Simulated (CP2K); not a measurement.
# C2H4AlN (SMILES [CH]1=N[CH2][AlH]1) at GFN1-xTB

What is the energy change on altering one bond length of C2H4AlN at GFN1-xTB? 

Program for the calculation: CP2K 2026.2.

2 further runs of the same task are left out: 2 set aside as unsound or not needed.

### 1 The molecule

The species is C2H4AlN (8 atoms), meant as a singlet with charge 0. SMILES: `[CH]1=N[CH2][AlH]1`. The shape comes from GFN2-xTB, which is rough for such elements, and wasn't checked as a minimum.

Bond lengths: C1–N2 1.267 Å, N2–C3 1.437 Å, C1–Al4 2.029 Å, C3–Al4 2.046 Å, C1–H5 1.086 Å, C3–H6 1.097 Å, C3–H7 1.097 Å, Al4–H8 1.572 Å. Some angles: C1–N2–C3 116.5°, N2–C1–Al4 89.9°, N2–C3–Al4 84.8°, C1–Al4–C3 68.8°, N2–C1–H5 117.2°, Al4–C1–H5 152.9°, N2–C3–H6 109.2°, N2–C3–H7 109.1°, Al4–C3–H6 122.3°, Al4–C3–H7 122.3°.

### 2 Energy and forces at GFN1-xTB

The input, calc.inp:

```
&GLOBAL
 PROJECT calc
 RUN_TYPE ENERGY_FORCE
 PRINT_LEVEL MEDIUM
&END GLOBAL

&FORCE_EVAL
 METHOD Quickstep
 &DFT
  CHARGE 0
  MULTIPLICITY 1
  # Quickstep
  &QS
   METHOD XTB
   EPS_DEFAULT 1.0E-10
   &XTB
    GFN_TYPE 1
    CHECK_ATOMIC_CHARGES F
   &END XTB
  &END QS
  # cluster boundary conditions
  &POISSON
   PERIODIC NONE
   POISSON_SOLVER ANALYTIC
  &END POISSON
  &SCF
   SCF_GUESS ATOMIC
   EPS_SCF 1.0E-07
   MAX_SCF 100
   ADDED_MOS 2
   &DIAGONALIZATION
    ALGORITHM STANDARD
   &END DIAGONALIZATION
   &MIXING
    METHOD BROYDEN_MIXING
    ALPHA 0.4
    NBUFFER 8
   &END MIXING
  &END SCF
  &PRINT
   &MOMENTS
    PERIODIC F
    REFERENCE COM
    MAX_MOMENT 1
   &END MOMENTS
   &MO ON
    ENERGIES T
    OCCUPATION_NUMBERS T
    NDIGITS 6
    &EACH
     QS_SCF 0
    &END EACH
    ADD_LAST NUMERIC
   &END MO
   &HIRSHFELD OFF
   &END HIRSHFELD
  &END PRINT
 &END DFT
 # structure
 &SUBSYS
  &CELL
   ABC [angstrom] 13.8 14 12.4
   PERIODIC NONE
  &END CELL
  &COORD
   C     -1.114740     0.545390    -0.532170
   N     -0.084110     1.115520    -0.064670
   C      0.951380     0.256150     0.439300
   Al    -0.300990    -1.264880    -0.111950
   H     -1.903560     1.184820    -0.916990
   H      1.145190     0.503990     1.490140
   H      1.885860     0.467880    -0.094550
   H     -0.579030    -2.808870    -0.209120
  &END COORD
  &TOPOLOGY
   &CENTER_COORDINATES
   &END CENTER_COORDINATES
  &END TOPOLOGY
 &END SUBSYS
 # extra output
 &PRINT
  &FORCES ON
  &END FORCES
 &END PRINT
&END FORCE_EVAL
```

On the command line:

```console
$ OMP_NUM_THREADS=1 cp2k.psmp calc.inp > calc.out
```

Output, cut to the lines that bear on the results:

```text
CP2K| version string:                                       CP2K version 2026.2
[...]
 GLOBAL| Method name                                                        CP2K
[...]
 GLOBAL| Run type                                                   ENERGY_FORCE
[...]
                             - Atoms:                                          8
[...]
                             - Spherical basis functions:                     29
[...]
 Number of electrons:                                                         20
[...]
     1 NoMix/Diag. 0.40E+00    0.0     0.86148673       -10.6795867163 -1.07E+01
[...]
    47 Broy./Diag. 0.40E+00    0.0     0.00000003       -10.7524560007 -7.30E-08
  *** SCF run converged in    47 steps ***
[...]
 TB_DIPOLE| Moment [Debye]          0.05794321      -1.35023158       0.05934288
 TB_DIPOLE| Derivative [a.u.]       0.00000000       0.00000000       0.00000000
[...]
 ENERGY| Total FORCE_EVAL ( QS ) energy [hartree]            -10.752456010618385
 FORCES| Atomic forces [hartree/bohr]
 FORCES|   Atom     x               y               z               |f|
 FORCES|      1 -3.18725668E-03 -1.17199082E-02 -1.33355373E-03   1.22185604E-02
 FORCES|      2  3.03634492E-03  1.31410715E-02  1.14497268E-03   1.35358086E-02
 FORCES|      3  4.95371426E-03 -4.75198887E-03  2.43815727E-03   7.28459293E-03
 FORCES|      4  3.74163421E-04  1.64804691E-02 -1.03119000E-04   1.64850385E-02
 FORCES|      5 -4.39466948E-03  3.17138397E-03 -2.06850361E-03   5.80081920E-03
 FORCES|      6  1.07652755E-05 -2.08585485E-04  2.04537026E-03   2.05600664E-03
 FORCES|      7  1.62479111E-03 -2.99059340E-04 -1.30563726E-03   2.10572346E-03
 FORCES|      8 -2.41785283E-03 -1.58133827E-02 -8.17686621E-04   1.60180428E-02
 FORCES| Sum     2.44162329E-16  1.83880688E-16 -9.15066634E-17
 FORCES| Total atomic force                                       3.19062408E-16
[...]
```

Run time: 1.4 s. Hardware: 1 thread of AMD EPYC 7R43 (Zen 3), shared host; peak memory 0.19 GiB.

### 3 The distorted shape, same level

The input, job.inp:

```
&GLOBAL
   PROJECT job
   RUN_TYPE ENERGY_FORCE
   PRINT_LEVEL MEDIUM
&END GLOBAL

&FORCE_EVAL
   METHOD Quickstep
   &DFT
      CHARGE 0
      MULTIPLICITY 1
      &QS
         METHOD XTB
         EPS_DEFAULT 1.0E-10
         &XTB
            GFN_TYPE 1
            CHECK_ATOMIC_CHARGES F
         &END XTB
      &END QS
      &POISSON
         PERIODIC NONE
         POISSON_SOLVER ANALYTIC
      &END POISSON
      &SCF
         SCF_GUESS ATOMIC
         EPS_SCF 1.0E-07
         MAX_SCF 100
         ADDED_MOS 2
         &DIAGONALIZATION
            ALGORITHM STANDARD
         &END DIAGONALIZATION
         &MIXING
            METHOD BROYDEN_MIXING
            ALPHA 0.4
            NBUFFER 8
         &END MIXING
      &END SCF
      &PRINT
         &MOMENTS
            PERIODIC F
            REFERENCE COM
            MAX_MOMENT 1
         &END MOMENTS
         &MO ON
            ENERGIES T
            OCCUPATION_NUMBERS T
            NDIGITS 6
            &EACH
               QS_SCF 0
            &END EACH
            ADD_LAST NUMERIC
         &END MO
         &HIRSHFELD OFF
         &END HIRSHFELD
      &END PRINT
   &END DFT
   &SUBSYS
      &CELL
         ABC [angstrom] 13.7 13.9 12.4
         PERIODIC NONE
      &END CELL
      &COORD
         C     -1.193634     0.609343    -0.570658
         N     -0.163004     1.179473    -0.103158
         C      0.872486     0.320103     0.400812
         Al    -0.379884    -1.200927    -0.150438
         H     -1.903560     1.184820    -0.916990
         H      1.066296     0.567943     1.451652
         H      1.806966     0.531833    -0.133038
         H     -0.657924    -2.744917    -0.247608
      &END COORD
      &TOPOLOGY
         &CENTER_COORDINATES
         &END CENTER_COORDINATES
      &END TOPOLOGY
   &END SUBSYS
   &PRINT
      &FORCES ON
      &END FORCES
   &END PRINT
&END FORCE_EVAL
```

On the command line:

```console
$ OMP_NUM_THREADS=1 cp2k.psmp -i job.inp > job.out 2>&1
```

Output, cut to the lines that bear on the results:

```text
CP2K| version string:                                       CP2K version 2026.2
[...]
 GLOBAL| Method name                                                        CP2K
[...]
 GLOBAL| Run type                                                   ENERGY_FORCE
[...]
                             - Atoms:                                          8
[...]
                             - Spherical basis functions:                     29
[...]
 Number of electrons:                                                         20
[...]
     1 NoMix/Diag. 0.40E+00    0.0     0.85212811       -10.6690655182 -1.07E+01
[...]
    39 Broy./Diag. 0.40E+00    0.0     0.00000010       -10.7423561852  8.42E-08
  *** SCF run converged in    39 steps ***
[...]
 TB_DIPOLE| Moment [Debye]          0.00196580      -1.30706317       0.03217527
 TB_DIPOLE| Derivative [a.u.]       0.00000000       0.00000000       0.00000000
[...]
 ENERGY| Total FORCE_EVAL ( QS ) energy [hartree]            -10.742356199543320
 FORCES| Atomic forces [hartree/bohr]
 FORCES|   Atom     x               y               z               |f|
 FORCES|      1  6.37413462E-02 -6.59638074E-02  3.13134966E-02   9.69263544E-02
 FORCES|      2  6.32436996E-03  1.10011603E-02  2.73471541E-03   1.29808263E-02
 FORCES|      3  6.60947182E-03 -4.46544350E-03  3.20122600E-03   8.59494917E-03
 FORCES|      4  3.54789508E-04  1.66782741E-02 -1.14581664E-04   1.66824409E-02
 FORCES|      5 -7.68892673E-02  5.91158914E-02 -3.73568691E-02   1.03933554E-01
 FORCES|      6  2.98372741E-04 -5.32800445E-05  2.16417741E-03   2.18529836E-03
 FORCES|      7  1.90465764E-03 -1.42573920E-04 -1.16629878E-03   2.23792334E-03
 FORCES|      8 -2.34374065E-03 -1.61702210E-02 -7.75865917E-04   1.63576017E-02
 FORCES| Sum    -2.44162329E-16 -3.74700271E-16 -1.09938100E-16
 FORCES| Total atomic force                                       4.60545244E-16
[...]
```

It took 1.3 s on 1 thread of AMD EPYC 7R43 (Zen 3), shared host; peak memory 0.19 GiB.

### 4 Outcome

At GFN1-xTB:

```
                                                         quantity         value
                                        first shape: total energy  -10.75246 Eh
           first shape: dipole moment (from atomic charges alone)        1.35 D
                                         first shape: HOMO energy     -10.28 eV
                                         first shape: LUMO energy      -7.05 eV
                                       first shape: HOMO–LUMO gap       3.23 eV
                                   first shape: dispersion energy  -5.49 kJ/mol
                            first shape: largest force on an atom    0.848 eV/Å
                                    distorted shape: total energy  -10.74236 Eh
       distorted shape: dipole moment (from atomic charges alone)        1.31 D
                                     distorted shape: HOMO energy     -10.27 eV
                                     distorted shape: LUMO energy      -7.06 eV
                                   distorted shape: HOMO–LUMO gap       3.22 eV
                               distorted shape: dispersion energy  -5.50 kJ/mol
                        distorted shape: largest force on an atom    5.344 eV/Å
energy change with the C1–H5 bond shortened from 1.086 to 0.977 Å      0.275 eV
```

**Reading.** With the C1–H5 bond shortened from 1.086 to 0.977 Å the energy rises by 0.27 eV (26.5 kJ/mol). The first shape isn't relaxed at this level, so the change isn't measured from a minimum. The largest force (first shape) is 0.85 eV/Å: the shape isn't a stationary point for this species at this level. The dipole (first shape) comes from point charges on the atoms alone, without atomic dipoles, so it is partial. The dipole (distorted shape) comes from point charges on the atoms alone, without atomic dipoles, so it is partial.
